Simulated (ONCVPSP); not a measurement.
**Pb: generating and testing an ONCV potential**

Aim: build the potential from the settings below, then test how well it stands in for the atom: other configurations, scattering, ghost states and the plane-wave cutoff that it needs.

Program: ONCVPSP 4.0.1. Reference atom: PBE, scalar-relativistic, spherical and spin-unpolarised. All values are calculated.

## 1. The design

The settings as typed:

| Quantity | Value |
| --- | --- |
| element | lead (Pb, Z = 82) |
| type | optimised norm-conserving Vanderbilt (ONCV) |
| frozen core | [Kr] 4d10 4f14 |
| valence charge | 22 |
| reference configuration | 5s2 5p6 5d10 6s2 6p2 |
| partial waves | 5s+6s: rc 1.65 bohr, ncon 3, nbas 7, qcut 6.1 1/bohr, 3 projectors, debl 3.2 Ha; 5p+6p: rc 1.30 bohr, ncon 4, nbas 7, qcut 12.1 1/bohr, 3 projectors, debl 0.7 Ha; 5d: rc 1.20 bohr, ncon 4, nbas 8, qcut 9.2 1/bohr, 2 projectors, debl 1.9 Ha |
| local potential | polynomial inside 0.75 bohr (lpopt 5, dvloc0 0 Ha) |
| core correction | Teter function, parameters optimised by the program |

The outer shells as boxes (Hund's rule for the drawing; the calculation is spin-unpolarised):

```
[Kr] core
4d [↑↓][↑↓][↑↓][↑↓][↑↓]
4f [↑↓][↑↓][↑↓][↑↓][↑↓][↑↓][↑↓]
5s [↑↓]
5p [↑↓][↑↓][↑↓]
5d [↑↓][↑↓][↑↓][↑↓][↑↓]
6s [↑↓]
6p [↑ ][↑ ][  ]
```

The nodes and maxima of the atom's own shells, from an earlier all-electron run, set the scale for the radii.

All-electron outer shells of the reference configuration (PBE, scalar-relativistic, ld1.x):

```json
{"shell": "4d", "level (eV)": "-402.09", "outermost node (bohr)": "0.19", "outermost maximum (bohr)": "0.39"}
{"shell": "5s", "level (eV)": "-144.16", "outermost node (bohr)": "0.45", "outermost maximum (bohr)": "0.79"}
{"shell": "4f", "level (eV)": "-132.89", "outermost node (bohr)": "–", "outermost maximum (bohr)": "0.35"}
{"shell": "5p", "level (eV)": "-85.83", "outermost node (bohr)": "0.49", "outermost maximum (bohr)": "0.88"}
{"shell": "5d", "level (eV)": "-21.18", "outermost node (bohr)": "0.52", "outermost maximum (bohr)": "1.07"}
{"shell": "6s", "level (eV)": "-12.04", "outermost node (bohr)": "1.01", "outermost maximum (bohr)": "1.95"}
{"shell": "6p", "level (eV)": "-3.50", "outermost node (bohr)": "1.18", "outermost maximum (bohr)": "2.67"}
```

## 2. Generation

Contents of Pb.dat:

```
# ATOM AND REFERENCE CONFIGURATION
# atsym  z   nc   nv     iexc    psfile
  Pb 82.00   10    5        4      upf
#
#   n    l    f
    1    0    2.00
    2    0    2.00
    2    1    6.00
    3    0    2.00
    3    1    6.00
    3    2   10.00
    4    0    2.00
    4    1    6.00
    4    2   10.00
    4    3   14.00
    5    0    2.00
    5    1    6.00
    5    2   10.00
    6    0    2.00
    6    1    2.00
#
# PSEUDOPOTENTIAL AND OPTIMIZATION
# lmax
    2
#
#   l,   rc,      ep,       ncon, nbas, qcut
    0    1.65    0.00    3    7    6.10
    1    1.30    0.00    4    7   12.10
    2    1.20    0.00    4    8    9.20
#
# LOCAL POTENTIAL
# lloc, lpopt,  rc(5),   dvloc0
    4    5    0.75    0.00
#
# VANDERBILT-KLEINMAN-BYLANDER PROJECTORs
# l, nproj, debl
    0    3    3.20
    1    3    0.70
    2    2    1.90
#
# MODEL CORE CHARGE
# icmod, fcfact, rcfact
    4    0.30    0.00
#
# LOG DERIVATIVE ANALYSIS
# epsh1, epsh2, depsh
   -7.00    5.00    0.04
#
# OUTPUT GRID
# rlmax, drl
    6.00    0.01
#
# TEST CONFIGURATIONS
# ncnf
    4
# nvcnf
#   n    l    f
    5
    5    0    2.00
    5    1    6.00
    5    2   10.00
    6    0    2.00
    6    1    1.00
#
    5
    5    0    2.00
    5    1    6.00
    5    2   10.00
    6    0    2.00
    6    1    0.00
#
    5
    5    0    2.00
    5    1    6.00
    5    2   10.00
    6    0    1.00
    6    1    0.00
#
    5
    5    0    2.00
    5    1    6.00
    5    2    9.00
    6    0    2.00
    6    1    3.00
#
```

Started as:

```bash
$ oncvpsp.x < Pb.dat > Pb.out
```

What the program wrote to Pb.out (without the consistency checks and plot data):

```text
ONCVPSP  (Optimized Norm-Conservinng Vanderbilt PSeudopotential)
scalar-relativistic version 4.0.1

#   n    l    f        energy (Ha)
    1    0    2.00    -3.2390345E+03
    2    0    2.00    -5.7932867E+02
    2    1    6.00    -4.9682245E+02
    3    0    2.00    -1.3906926E+02
    3    1    6.00    -1.1541788E+02
    3    2   10.00    -9.1324673E+01
    4    0    2.00    -3.1486560E+01
    4    1    6.00    -2.3737587E+01
    4    2   10.00    -1.4776623E+01
    4    3   14.00    -4.8836788E+00
    5    0    2.00    -5.2978488E+00
    5    1    6.00    -3.1543832E+00
    5    2   10.00    -7.7824862E-01
    6    0    2.00    -4.4247095E-01
    6    1    2.00    -1.2853929E-01

Reference configufation results
  iterations    22
  all-electron total energy (Ha)   -2.08819075D+04

Begin loop to  construct optimized pseudo wave functions
and semi-local pseudopoentials for all angular momenta

   Wellstate for l =  0  n =  8
     eigenvalue =   2.7575
     asymptotic potential =   3.2575
     half-point radius =  3.4768

Calculating optimized projector #   1

 for l=   0

    Fraction of norm inside rc  0.990749
    Optimizing pswf for qcut=   6.09 a_B^-1,  ecut=  18.56 Ha
    Residual kinetic energy error=  1.04D-05 Ha

    Energy error per electron        Cutoff
         Ha          eV             Ha
         0.01000     0.27211        8.58
         0.00100     0.02721       10.94
         0.00010     0.00272       13.04
         0.00001     0.00027       19.89

Calculating optimized projector #   2

 for l=   0

    Fraction of norm inside rc  0.190583
    Optimizing pswf for qcut=   6.09 a_B^-1,  ecut=  18.56 Ha
    Residual kinetic energy error=  1.71D-04 Ha

    Energy error per electron        Cutoff
         Ha          eV             Ha
         0.01000     0.27211        7.41
         0.00100     0.02721       10.09
         0.00010     0.00272       25.73
         0.00001     0.00027       72.45

Calculating optimized projector #   3

 for l=   0

    Fraction of norm inside rc  0.095166
    Optimizing pswf for qcut=   6.09 a_B^-1,  ecut=  18.56 Ha
    Residual kinetic energy error=  7.19D-04 Ha

    Energy error per electron        Cutoff
         Ha          eV             Ha
         0.01000     0.27211        8.50
         0.00100     0.02721       17.50
         0.00010     0.00272       33.94
         0.00001     0.00027       74.84

   Wellstate for l =  1  n =  7
     eigenvalue =   0.5715
     asymptotic potential =   1.0715
     half-point radius =  5.4362

Calculating optimized projector #   1

 for l=   1

    Fraction of norm inside rc  0.849361
    Optimizing pswf for qcut=  12.08 a_B^-1,  ecut=  73.01 Ha
    Residual kinetic energy error=  3.11D-07 Ha

    Energy error per electron        Cutoff
         Ha          eV             Ha
         0.01000     0.27211       36.81
         0.00100     0.02721       47.02
         0.00010     0.00272       55.17
         0.00001     0.00027       61.78

Calculating optimized projector #   2

 for l=   1

    Fraction of norm inside rc  0.028793
    Optimizing pswf for qcut=  12.08 a_B^-1,  ecut=  73.01 Ha
    Residual kinetic energy error=  2.55D-08 Ha

    Energy error per electron        Cutoff
         Ha          eV             Ha
         0.01000     0.27211       21.54
         0.00100     0.02721       38.80
         0.00010     0.00272       49.57
         0.00001     0.00027       57.75

Calculating optimized projector #   3

 for l=   1

    Fraction of norm inside rc  0.026767
    Optimizing pswf for qcut=  12.08 a_B^-1,  ecut=  73.01 Ha
    Residual kinetic energy error=  2.79D-08 Ha

    Energy error per electron        Cutoff
         Ha          eV             Ha
         0.01000     0.27211       22.99
         0.00100     0.02721       39.68
         0.00010     0.00272       50.51
         0.00001     0.00027       58.60

   Wellstate for l =  2  n =  6
     eigenvalue =   1.1218
     asymptotic potential =   1.6218
     half-point radius =  2.8112

Calculating optimized projector #   1

 for l=   2

    Fraction of norm inside rc  0.474831
    Optimizing pswf for qcut=   9.20 a_B^-1,  ecut=  42.33 Ha
    Residual kinetic energy error=  8.67D-05 Ha

    Energy error per electron        Cutoff
         Ha          eV             Ha
         0.01000     0.27211       19.20
         0.00100     0.02721       23.96
         0.00010     0.00272       41.68
         0.00001     0.00027      143.76

Calculating optimized projector #   2

 for l=   2

    Fraction of norm inside rc  0.108581
    Optimizing pswf for qcut=   9.20 a_B^-1,  ecut=  42.33 Ha
    Residual kinetic energy error=  4.03D-05 Ha

    Energy error per electron        Cutoff
         Ha          eV             Ha
         0.01000     0.27211       18.18
         0.00100     0.02721       23.19
         0.00010     0.00272       31.46
         0.00001     0.00027      141.37

Construct Vanderbilt / Kleinmman-Bylander projectors

B matrix Hermiticity error, ll=   0
   1   2    1.1896E-03
   1   3    1.5319E-03
   2   3   -2.7896E-04

  Orthonormal projector coefficients  3.4173E+01  6.9993E+00  1.0916E+00

B matrix Hermiticity error, ll=   1
   1   2    4.3597E-04
   1   3   -5.3107E-04
   2   3    2.5970E-05

  Orthonormal projector coefficients  3.1155E+01  5.0219E+00  5.4496E-01

B matrix Hermiticity error, ll=   2
   1   2    3.5889E-04

  Orthonormal projector coefficients  1.5380E+01  1.5421E+00

Model core correction analysis
  based on d2Exc/dn_idn_j

d2excae - all-electron derivatives

   -3.133266D-02   -2.694510D-02   -1.582509D-02   -2.160550D-03
   -1.057068D-03
   -2.694516D-02   -2.624638D-02   -1.875850D-02   -2.895674D-03
   -1.066336D-03
   -1.582516D-02   -1.875854D-02   -1.948456D-02   -8.700661D-03
   -3.283317D-03
   -2.160511D-03   -2.895529D-03   -8.700208D-03   -2.307774D-02
   -1.701711D-02
   -1.057075D-03   -1.066297D-03   -3.282864D-03   -1.701558D-02
   -2.264537D-02

d2excps - pseudofunction derivatives with no core correction

   -6.893068D-02   -3.191133D-02   -1.691209D-02   -6.707883D-03
   -1.572400D-03
   -3.191138D-02   -3.228168D-02   -2.154117D-02   -3.268121D-03
   -1.438953D-03
   -1.691184D-02   -2.154132D-02   -2.067248D-02   -8.847207D-03
   -3.456164D-03
   -6.713796D-03   -3.268004D-03   -8.846752D-03   -2.359262D-02
   -1.705008D-02
   -1.572476D-03   -1.438932D-03   -3.455710D-03   -1.704856D-02
   -2.267067D-02

rms 2nd derivative error    7.903142E-03

rmatch, rhocmatch    0.7228   28.0149

Coarse scan for minimum error
  matrix elements: rms 2nd-derivative errors (mHa)
  column index : amplitude prefactor to rhocmatch
  row index : scale prefactor to rmatch

         1.500  2.000  2.500  3.000  3.500  4.000  4.500  5.000  5.500  6.000

  1.0    4.142  3.649  3.254  2.926  2.651  2.416  2.214  2.039  1.887  1.755
  1.1    3.717  3.156  2.709  2.344  2.045  1.800  1.599  1.438  1.313  1.222
  1.2    3.315  2.701  2.223  1.850  1.566  1.362  1.231  1.167  1.159  1.194
  1.3    2.945  2.303  1.832  1.509  1.322  1.259  1.291  1.387  1.517  1.663
  1.4    2.620  1.989  1.592  1.412  1.413  1.533  1.713  1.916  2.125  2.330
  1.5    2.355  1.795  1.559  1.586  1.770  2.020  2.287  2.552  2.806  3.047
  1.6    2.168  1.750  1.728  1.944  2.252  2.582  2.903  3.208  3.492  3.758
  1.7    2.071  1.851  2.033  2.384  2.773  3.155  3.513  3.844  4.150  4.432
  1.8    2.067  2.062  2.405  2.847  3.291  3.708  4.091  4.441  4.761  5.054
  1.9    2.146  2.337  2.798  3.304  3.786  4.227  4.626  4.988  5.317  5.616

Nelder-Mead iteration
 converged in  12 steps
amplitude prefactor, scale prefactor
    7.5255    1.0956

Optimized Teter model core charge

d2excps - pseudofunction derivatives with core correction

   -3.244179D-02   -2.485118D-02   -1.448380D-02   -2.620840D-03
   -1.089508D-03
   -2.485106D-02   -2.927765D-02   -2.057488D-02   -2.627878D-03
   -1.219366D-03
   -1.448381D-02   -2.057500D-02   -2.048212D-02   -8.623154D-03
   -3.369425D-03
   -2.620808D-03   -2.627727D-03   -8.622696D-03   -2.311992D-02
   -1.700716D-02
   -1.089514D-03   -1.219336D-03   -3.368972D-03   -1.700564D-02
   -2.265671D-02

rms 2nd derivative error    1.114013E-03

Pseudoatom total energy -194.785139

Diagnostic tests using Vanderbilt-Kleinman-Bylander pseudopotentials
  1 or more projectors used as specified by nproj input data

   l    rcore       rmatch      e in        delta e   norm test  slope test

   0   1.6501896   1.7002929  -5.2978488   0.0000092   1.0004860   1.0004451
   0   1.6501896   1.7002929  -0.4424710   0.0000346   1.0001042   0.9998807
   0   1.6501896   1.7002929   2.7575290   0.0000856   1.0003953   1.0003953

   1   1.3068104   1.3464880  -3.1543832  -0.0000113   1.0002765   1.0002979
   1   1.3068104   1.3464880  -0.1285393   0.0000104   1.0001177   1.0001043
   1   1.3068104   1.3464880   0.5714607   0.0000593   1.0006452   1.0006452

   2   1.2018240   1.2383139  -0.7782486   0.0000085   1.0001674   1.0002059
   2   1.2018240   1.2383139   1.1217514   0.0000246   1.0004959   1.0004959

 Testing for bound ghosts
   n   l    E NL Schr. Eq   E Basis Diag.   E Cutoff

   1   0       -5.297840       -5.297837     97.78
       0                       -2.822364     97.78  WARNING - GHOST(-)
   2   0       -0.442436       -0.430399     97.78

   2   1       -3.154395       -3.154384    177.87
   3   1       -0.128529        0.083909    177.87

   3   2       -0.778240       -0.772114    238.04

 Testing for highly-localized positive-energy ghosts
       l    <radius>/rc     E Basis Diag.   E Cutoff

       1        0.338022       13.651678    177.87  WARNING - GHOST(+)

Test configuration 0

   n   l     f        eae           eps        diff
   1   0  2.0000-3239.03445423
   2   0  2.0000 -579.32866961
   2   1  6.0000 -496.82245232
   3   0  2.0000 -139.06925552
   3   1  6.0000 -115.41787571
   3   2 10.0000  -91.32467310
   4   0  2.0000  -31.48655995
   4   1  6.0000  -23.73758743
   4   2 10.0000  -14.77662339
   4   3 14.0000   -4.88367876
   5   0  2.0000   -5.29784881   -5.29783957    9.24D-06
   5   1  6.0000   -3.15438321   -3.15439450   -1.13D-05
   5   2 10.0000   -0.77824862   -0.77824015    8.47D-06
   6   0  2.0000   -0.44247095   -0.44243633    3.46D-05
   6   1  2.0000   -0.12853929   -0.12852893    1.04D-05

    Total energies and differences
      AE_ref= -2.08819075D+04  AE_tst= -2.08819075D+04  dif=  0.00D+00
      PS_ref= -1.94785139D+02  PS_tst= -1.94785139D+02  dif= -1.11D-12
      PSP excitation error=  1.11D-12

Test configuration 1

   n   l     f        eae           eps        diff
   1   0  2.0000-3239.31894274
   2   0  2.0000 -579.61223514
   2   1  6.0000 -497.10609266
   3   0  2.0000 -139.35262244
   3   1  6.0000 -115.70125137
   3   2 10.0000  -91.60800694
   4   0  2.0000  -31.76984434
   4   1  6.0000  -24.02086295
   4   2 10.0000  -15.05986909
   4   3 14.0000   -5.16689211
   5   0  2.0000   -5.58083460   -5.58057818    2.56D-04
   5   1  6.0000   -3.43752466   -3.43750097    2.37D-05
   5   2 10.0000   -1.06031038   -1.06030893    1.45D-06
   6   0  2.0000   -0.70661687   -0.70654943    6.74D-05
   6   1  1.0000   -0.36222222   -0.36220413    1.81D-05

    Total energies and differences
      AE_ref= -2.08819075D+04  AE_tst= -2.08816658D+04  dif=  2.42D-01
      PS_ref= -1.94785139D+02  PS_tst= -1.94543388D+02  dif=  2.42D-01
      PSP excitation error= -9.72D-05

Test configuration 2

   n   l     f        eae           eps        diff
   1   0  2.0000-3239.65592507
   2   0  2.0000 -579.94728826
   2   1  6.0000 -497.44129063
   3   0  2.0000 -139.68721944
   3   1  6.0000 -116.03586365
   3   2 10.0000  -91.94254402
   4   0  2.0000  -32.10419988
   4   1  6.0000  -24.35518634
   4   2 10.0000  -15.39411758
   4   3 14.0000   -5.50105429
   5   0  2.0000   -5.91422626   -5.91391824    3.08D-04
   5   1  6.0000   -3.77095058   -3.77090928    4.13D-05
   5   2 10.0000   -1.39084196   -1.39083707    4.89D-06
   6   0  2.0000   -1.00851265   -1.00841367    9.90D-05

    Total energies and differences
      AE_ref= -2.08819075D+04  AE_tst= -2.08811717D+04  dif=  7.36D-01
      PS_ref= -1.94785139D+02  PS_tst= -1.94049086D+02  dif=  7.36D-01
      PSP excitation error= -3.10D-04

Test configuration 3

   n   l     f        eae           eps        diff
   1   0  2.0000-3240.10002336
   2   0  2.0000 -580.38714100
   2   1  6.0000 -497.88124369
   3   0  2.0000 -140.12685362
   3   1  6.0000 -116.47550149
   3   2 10.0000  -92.38198669
   4   0  2.0000  -32.54357021
   4   1  6.0000  -24.79442974
   4   2 10.0000  -15.83313271
   4   3 14.0000   -5.93987984
   5   0  2.0000   -6.35113799   -6.35677456   -5.64D-03
   5   1  6.0000   -4.20697571   -4.20778403   -8.08D-04
   5   2 10.0000   -1.81672019   -1.81660371    1.16D-04
   6   0  1.0000   -1.37769866   -1.37826448   -5.66D-04

    Total energies and differences
      AE_ref= -2.08819075D+04  AE_tst= -2.08799807D+04  dif=  1.93D+00
      PS_ref= -1.94785139D+02  PS_tst= -1.92857386D+02  dif=  1.93D+00
      PSP excitation error= -9.51D-04

Test configuration 4

   n   l     f        eae           eps        diff
   1   0  2.0000-3239.25280402
   2   0  2.0000 -579.55348646
   2   1  6.0000 -497.04708974
   3   0  2.0000 -139.29084706
   3   1  6.0000 -115.63940483
   3   2 10.0000  -91.54709655
   4   0  2.0000  -31.70515258
   4   1  6.0000  -23.95592248
   4   2 10.0000  -14.99488282
   4   3 14.0000   -5.10118868
   5   0  2.0000   -5.50223564   -5.50154014    6.96D-04
   5   1  6.0000   -3.34741258   -3.34721502    1.98D-04
   5   2  9.0000   -0.93762502   -0.93774666   -1.22D-04
   6   0  2.0000   -0.51636942   -0.51614801    2.21D-04
   6   1  3.0000   -0.16693871   -0.16693647    2.24D-06

    Total energies and differences
      AE_ref= -2.08819075D+04  AE_tst= -2.08811973D+04  dif=  7.10D-01
      PS_ref= -1.94785139D+02  PS_tst= -1.94074735D+02  dif=  7.10D-01
      PSP excitation error= -2.30D-04
```

Wall time 8.8 s (1 thread of Intel Xeon Platinum 8488C, shared host).

Partial waves on a coarse radial grid (AE all-electron, PS pseudo):

```csv
r (bohr),5s AE,5s PS
0.082,0.1052,0.2198
0.165,0.3233,0.4318
0.248,-0.5202,0.6239
0.330,-0.7104,0.7873
0.413,-0.2776,0.9208
0.495,0.3234,1.0183
0.578,0.8317,1.0804
0.660,1.1477,1.1061
0.742,1.2889,1.0986
0.825,1.2978,1.0609
0.908,1.2202,0.9985
0.990,1.0966,0.9182
1.072,0.9544,0.8258
1.155,0.8094,0.7261
1.238,0.6740,0.6256
1.320,0.5547,0.5300
1.402,0.4516,0.4412
1.485,0.3635,0.3604
1.568,0.2905,0.2900
1.650,0.2314,0.2313
1.733,0.1830,0.1829
1.815,0.1445,0.1444
1.898,0.1134,0.1134
1.980,0.0890,0.0890
2.062,0.0697,0.0697
2.145,0.0543,0.0543
```

Densities times 4π (e/bohr³); a dash where the program caps the true core:

```csv
r (bohr),pseudo valence,true core,model core
0.082,16.39,–,203.8
0.248,16.2,–,154.2
0.413,19.32,–,87.07
0.578,25.25,117.9,35.33
0.742,27.41,23.19,9.633
0.908,22.92,4.658,1.434
1.072,15.57,1.04,0.06644
1.238,9.318,0.2469,0.002045
1.402,5.469,0.06341,0.002762
1.568,3.261,0.01671,1.56e-05
1.733,2.031,0.00458,0.0002018
1.898,1.323,0.001291,3.13e-05
2.062,0.8992,0.0003741,1.276e-05
```

## 3. The configuration tests of the same run

Excitation and ionisation energies from 5s2 5p6 5d10 6s2 6p2, with the error of the potential.

| valence configuration | charge | ΔE all-electron (eV) | error AE − PS (meV) |
| --- | --- | --- | --- |
| 5s2 5p6 5d10 6s2 6p1 | +1 | 6.576 | -2.6 |
| 5s2 5p6 5d10 6s2 6p0 | +2 | 20.021 | -8.4 |
| 5s2 5p6 5d10 6s1 6p0 | +3 | 52.431 | -26 |
| 5s2 5p6 5d9 6s2 6p3 | 0 | 19.325 | -6.3 |

## 4. Logarithmic derivatives

Taken from the files of the generation run. The phase is arctan(r·R′/R) of the radial function R, unwrapped, with energies in Ha. A pole is an energy at which the radial function vanishes at the test radius. The pseudo phase is shifted by a multiple of π to meet the all-electron one at the reference energy. Levels narrower than the energy grid can be missing from the poles. The last column is the largest difference on the grid between −0.5 and +0.5 Ha.

| channel | radius (bohr) | reference (Ha) | poles AE | poles PS | window around the reference with phases within 0.05 rad (Ha) | largest difference near zero (rad) |
| --- | --- | --- | --- | --- | --- | --- |
| s | 1.67 | -0.44 | -5.16, 4.46 | -5.16, -2.81, 4.46 | above -2.8 | 0.000 |
| p | 1.32 | -0.13 | -1.55 | -1.55 | the whole range | 0.000 |
| d | 1.22 | -0.78 | 3.52 | 3.52 | the whole range | 0.000 |

Phases (rad) along the scan:

```csv
E (Ha),s AE,s PS,p AE,p PS
-6.96,1.314,4.455,1.147,1.147
-6.32,1.258,4.399,1.059,1.059
-5.68,0.949,4.091,0.901,0.901
-5.04,-1.643,1.499,0.558,0.558
-4.40,-1.778,1.363,-0.208,-0.208
-3.76,-1.843,1.298,-0.954,-0.954
-3.12,-1.909,1.232,-1.286,-1.286
-2.48,-1.998,-1.997,-1.444,-1.444
-1.84,-2.143,-2.143,-1.538,-1.538
-1.20,-2.430,-2.430,-1.605,-1.605
-0.56,-3.056,-3.055,-1.658,-1.658
0.08,-3.829,-3.829,-1.707,-1.707
0.72,-4.234,-4.234,-1.757,-1.757
1.36,-4.424,-4.424,-1.813,-1.813
2.00,-4.529,-4.529,-1.882,-1.882
2.64,-4.597,-4.597,-1.976,-1.976
3.28,-4.646,-4.646,-2.120,-2.120
3.92,-4.684,-4.684,-2.366,-2.366
4.56,-4.718,-4.718,-2.813,-2.813
```

## 5. Convergence and ghost test

From the same output: the cutoffs (Ha) at which the residual kinetic energy of the hardest occupied pseudo-wave falls to 1 and 0.1 mHa per electron are 47 Ha and 55 Ha.

The program's own ghost test: GHOST(-) flagged for s at -76.8 eV; GHOST(+) flagged for p at 371.5 eV.

Cutoff (Ha) at which the first wave of each channel reaches a given error (Ha per electron):

```csv
error,s,p,d
1.0e-02,8.6,36.8,19.2
3.2e-03,9.9,42.1,21.8
1.0e-03,10.9,47.0,24.0
3.2e-04,11.9,51.3,29.8
1.0e-04,13.0,55.2,41.7
3.2e-05,14.2,58.4,85.5
1.0e-05,19.9,61.8,143.8
```

## 6. Summary of results

| quantity | value |
| --- | --- |
| cutoffs for 1 and 0.1 mHa per electron, occupied waves | 47 Ha and 55 Ha |
| bound ghosts | s at -76.80 eV |
| GHOST(+) flags | p at 371 eV |
| largest test error (AE − PS) | -26 meV, for 5s2 5p6 5d10 6s1 6p0 |
| largest phase difference near zero energy, channels read | 0.000 rad |
| rms error of d²Exc/dn², without and with the model core | 7.90 and 1.11 mHa |

In words: It has a bound ghost (s), a state that the atom doesn't have, and that rules the file out. The worst unpolarised test, 5s2 5p6 5d10 6s1 6p0, is off by 26 meV on 52.4 eV; by total energies transferability rates as fair. That test lies far up in energy; among those under 40 eV, nearer to bonding, the largest error is 8.4 meV. By its cutoff, 47 Ha for the looser tolerance, it is hard. At the looser tolerance the 5p wave is the slowest; 6p needs 39 Ha. Near zero energy the phases of the channels with partial waves agree within 0.001 rad. The pseudo curves have a pole with no partner nearby in the atom's: s at -2.81 Ha. The program also flags highly localised states, GHOST(+) (p). Note that the frozen 4f shell (-133 eV) lies hardly deeper, if at all, than the valence 5s shell (-144 eV). These are tests on the free atom; a crystal test is still owed.
